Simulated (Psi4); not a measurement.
# TeCl2 (SMILES Cl[Te]Cl) at TPSS/def2-TZVPD (density fitting, core potential, sweep point 3)

Aim: the vertical electron affinity of TeCl2 at TPSS/def2-TZVPD (density fitting, core potential, sweep point 3), from 2 runs. The job is set up through a Python script.

Program for the calculation: Psi4 1.11.

4 further runs of the same task are left out: 4 set aside as unsound or not needed.

**1. The structure to begin with**

TeCl2 has 3 atoms, charge 0, and is taken as a singlet. As SMILES, `Cl[Te]Cl`. Geometry: a GFN2-xTB relaxation, a rough one for these elements and not checked as a minimum.

Bond lengths: Te1–Cl2 2.328 Å, Te1–Cl3 2.328 Å. Angles: Cl2–Te1–Cl3 96.2°.

**2. A single-point energy at TPSS/def2-TZVPD (density fitting, core potential, sweep point 3)**

The input, run.py:

```python
import psi4

psi4.set_memory(1600000000)
psi4.set_num_threads(1)
psi4.core.set_output_file('run.log', False)

geom = psi4.geometry("""
0 1
Te     0.00969430    -0.01375721    -1.95828539
Cl     3.27009547    -0.03407176     0.99573449
Cl    -3.27978976     0.04784787     0.96256980
units bohr
symmetry c1
""")

options = {'basis': 'def2-TZVPD', 'puream': True, 'scf_type': 'df', 'dft_radial_points': 35, 'dft_spherical_points': 110}
psi4.set_options(options)

energy_value = psi4.energy('TPSS')
print(f'TPSS energy: {energy_value:.10f} Eh')
```

Launch:

```console
$ python run.py
```

run.log:

```text
[...]
    !!!  WARNING: ECP capability is in beta. Please check occupations closely.  !!!
[...]
  Running in c1 symmetry.
[...]
  Nuclear repulsion =  229.590786801263022
[...]
  Multiplicity = 1
[...]
  Nalpha       = 29
  Nbeta        = 29
[...]
    Number of basis functions: 151
[...]
   @DF-RKS iter   1: -1187.00110689874509   -1.01969e-01   1.06120e-02 ADIIS/DIIS
[...]
   @DF-RKS iter  10: -1188.42294928157435   -3.27229e-07   6.41535e-07 DIIS
[...]
    Orbital Energies [Eh]
    ---------------------
    Doubly Occupied:
       1A   -101.007607     2A   -101.007602     3A     -9.254110
       4A     -9.254105     5A     -7.034362     6A     -7.034357
       7A     -7.026037     8A     -7.026031     9A     -7.024383
      10A     -7.024377    11A     -6.144357    12A     -4.314103
      13A     -4.311439    14A     -4.293684    15A     -1.579013
      16A     -1.578379    17A     -1.563806    18A     -1.561066
      19A     -1.557108    20A     -0.797382    21A     -0.768173
      22A     -0.589364    23A     -0.395009    24A     -0.367489
      25A     -0.333880    26A     -0.312368    27A     -0.304953
      28A     -0.299821    29A     -0.208203
[...]
  @DF-RKS Final Energy: -1188.42294928157435
   => Energetics <=
    Nuclear Repulsion Energy =            229.5907868012630217
    One-Electron Energy =               -2195.5813556056923517
    Two-Electron Energy =                 854.7880977015015560
    DFT Exchange-Correlation Energy =     -77.2204781786464594
    Empirical Dispersion Energy =           0.0000000000000000
    VV10 Nonlocal Energy =                  0.0000000000000000
    Total Energy =                      -1188.4229492815743470
[...]
 Multipole Moments:
 ------------------------------------------------------------------------------------
     Multipole            Electronic (a.u.)      Nuclear  (a.u.)        Total (a.u.)
 ------------------------------------------------------------------------------------
 L = 1.  Multiply by 2.5417464519 to convert [e a0] to [Debye]
 Dipole X            :         -0.2063793            0.2027823           -0.0035970
 Dipole Y            :        -40.9799819           40.2504091           -0.7295728
 Dipole Z            :          0.0000091           -0.0000000            0.0000091
 Magnitude           :                                                    0.7295817
[...]
```

The script printed:

```text
TPSS energy: -1188.4229492816 Eh
```

Run time: 3.3 s. Hardware: 1 thread of Intel Xeon 6975P-C (Granite Rapids), shared host; peak memory 0.39 GiB.

**3. The doublet anion, same level**

The input, cl2te.py:

```python
import psi4

psi4.set_memory(1600000000)
psi4.set_num_threads(1)
psi4.set_output_file('cl2te.out', False)

m = psi4.geometry("""
-1 2
Te     0.00969430    -0.01375721    -1.95828539
Cl     3.27009547    -0.03407176     0.99573449
Cl    -3.27978976     0.04784787     0.96256980
units bohr
symmetry c1
""")

psi4.set_options({
    'basis': 'def2-TZVPD',
    'reference': 'uks',
    'puream': True,
    'scf_type': 'df',
    'dft_radial_points': 35,
    'dft_spherical_points': 110,
    'maxiter': 150,
})

e_tot, wfn = psi4.energy("tpss", return_wfn=True)
print('E =', round(e_tot, 9))
```

Launch:

```console
$ python cl2te.py
```

cl2te.out:

```text
[...]
    !!!  WARNING: ECP capability is in beta. Please check occupations closely.  !!!
[...]
  Running in c1 symmetry.
[...]
  Nuclear repulsion =  229.590786801263022
[...]
  Multiplicity = 2
[...]
  Nalpha       = 30
  Nbeta        = 29
[...]
    Number of basis functions: 151
[...]
   @DF-UKS iter   1: -1186.89677922981446    2.35896e-03   1.10413e-02 ADIIS/DIIS
[...]
   @DF-UKS iter  14: -1188.45851679843258   -1.41051e-08   4.42128e-07 DIIS
[...]
   @S^2 Observed:                7.522530185E-01
[...]
    Orbital Energies [Eh]
    ---------------------
    Alpha Occupied:
       1A   -100.800127     2A   -100.800082     3A     -9.048263
       4A     -9.048219     5A     -6.827198     6A     -6.827153
       7A     -6.820592     8A     -6.820549     9A     -6.819570
      10A     -6.819526    11A     -5.912792    12A     -4.082288
      13A     -4.077082    14A     -4.065325    15A     -1.346111
      16A     -1.345660    17A     -1.334776    18A     -1.331412
      19A     -1.328708    20A     -0.597815    21A     -0.571243
      22A     -0.381320    23A     -0.195709    24A     -0.169420
      25A     -0.141239    26A     -0.117423    27A     -0.114917
      28A     -0.108676    29A     -0.009174    30A      0.054837
    Alpha Virtual:
[...]
  @DF-UKS Final Energy: -1188.45851679843258
   => Energetics <=
    Nuclear Repulsion Energy =            229.5907868012630217
    One-Electron Energy =               -2207.8501711760950457
    Two-Electron Energy =                 867.2744670978831891
    DFT Exchange-Correlation Energy =     -77.4735995214837914
    Empirical Dispersion Energy =           0.0000000000000000
    VV10 Nonlocal Energy =                  0.0000000000000000
    Total Energy =                      -1188.4585167984325835
[...]
 Multipole Moments:
 ------------------------------------------------------------------------------------
     Multipole            Electronic (a.u.)      Nuclear  (a.u.)        Total (a.u.)
 ------------------------------------------------------------------------------------
 L = 1.  Multiply by 2.5417464519 to convert [e a0] to [Debye]
 Dipole X            :         -0.2061410            0.2027823           -0.0033588
 Dipole Y            :        -40.9420426           40.2504091           -0.6916335
 Dipole Z            :          0.0000178           -0.0000000            0.0000178
 Magnitude           :                                                    0.6916417
[...]
```

On the terminal:

```text
E = -1188.458516798
```

Run time: 4.5 s. Hardware: 1 thread of Intel Xeon 6975P-C (Granite Rapids), shared host; peak memory 0.39 GiB.

**4. What came out**

At TPSS/def2-TZVPD (density fitting, core potential, sweep point 3):

| quantity | value |
| --- | --- |
| singlet TeCl2: total energy | -1188.42295 Eh |
| singlet TeCl2: dipole moment | 1.85 D |
| singlet TeCl2: HOMO energy | -5.67 eV |
| singlet TeCl2: LUMO energy | -3.57 eV |
| singlet TeCl2: HOMO–LUMO gap | 2.10 eV |
| doublet anion: total energy | -1188.45852 Eh |
| doublet anion: HOMO energy (highest over α and β) | 1.49 eV |
| doublet anion: LUMO energy (lowest over α and β) | 1.76 eV |
| doublet anion: ⟨S²⟩ | 0.752 |
| vertical electron affinity (to the doublet anion) | 0.968 eV |

What this shows: At fixed nuclei the extra electron is bound by 0.97 eV (22.3 kcal/mol). The HOMO (doublet anion) lies at positive energy, 1.49 eV, as semi-local functionals often give for anions; only total energies tell whether the electron is bound.
